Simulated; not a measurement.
This script drives the program's Python interface.

`c2h6fsi_tae.py`
```python
"""Energy to split C2H6FSi into its atoms."""

from collections import Counter

import dft as az
from ase import Atoms


def energy(molecule, charge=0, unpaired=0):
    calc = molecule.calculation().basis(gaussian="def2-TZVP").functional("r2SCAN")
    if charge:
        calc = calc.charge(charge)
    if unpaired:
        calc = calc.spin("collinear", total=unpaired)
    return calc.run().report["free_energy_ev"]


def main() -> None:
    atoms = Atoms(["C", "C", "Si", "F", "H", "H", "H", "H", "H", "H"], positions=[
        (-0.4227, 1.0059, 0.0606),
        (-0.3666, -0.3943, 0.5254),
        (0.8899, -1.4319, -0.3507),
        (0.6374, -1.4585, -1.9038),
        (-0.732, 1.0945, -1.0312),
        (-1.2482, 1.5933, 0.6116),
        (0.4984, 1.5929, 0.194),
        (-0.107, -0.3714, 1.5939),
        (-1.336, -0.8565, 0.4495),
        (2.2699, -0.8252, -0.1463),
    ])
    geometry = az.Crystal.molecule_from_ase(atoms)

    # Hund ground states
    unpaired = {"C": 2, "Si": 2, "F": 1, "H": 1}
    counts = Counter(site.symbol for site in geometry.cartesian_sites)
    atom_energy = {s: energy(az.Crystal.molecule().atom(s, (0, 0, 0)), 0, unpaired[s]) for s in counts}
    whole = energy(geometry, 0, 1)
    for s, e in atom_energy.items():
        print(f"{s:2s} x{counts[s]}  {e:14.5f} eV")
    print(f"C2H6FSi: {whole:.5f} eV")
    split = sum(counts[s] * e for s, e in atom_energy.items()) - whole
    print(f"atomisation energy (no zero-point term): {23.060548 * split:.1f} kcal/mol, {split / sum(counts.values()):.3f} eV an atom")


if __name__ == "__main__":
    main()
```

It is started by `python c2h6fsi_tae.py`. Estimate its wall time and peak memory on 1 thread of Arm Neoverse V2, on a shared host.

It took about 16 s, with a peak of 0.34 GiB, for 5 runs of the engine.

Running `python c2h6fsi_tae.py` prints:
```text
C  x2     -1029.48623 eV
Si x1     -7873.37530 eV
F  x1     -2713.72719 eV
H  x6       -13.60370 eV
C2H6FSi: -12765.76190 eV
atomisation energy (no zero-point term): 877.8 kcal/mol, 3.806 eV an atom
```

877.8 kcal/mol from the electronic energies, without the zero-point term.

Total energies depend on the basis set; only differences at equal settings carry meaning. The geometry is a force-field or estimated start, not a minimum of this method, and the basis set is short of its limit. All parts are taken at fixed geometry, without zero-point energy. The run takes the species as open-shell (spin multiplicity 2), which needn't be its ground state.
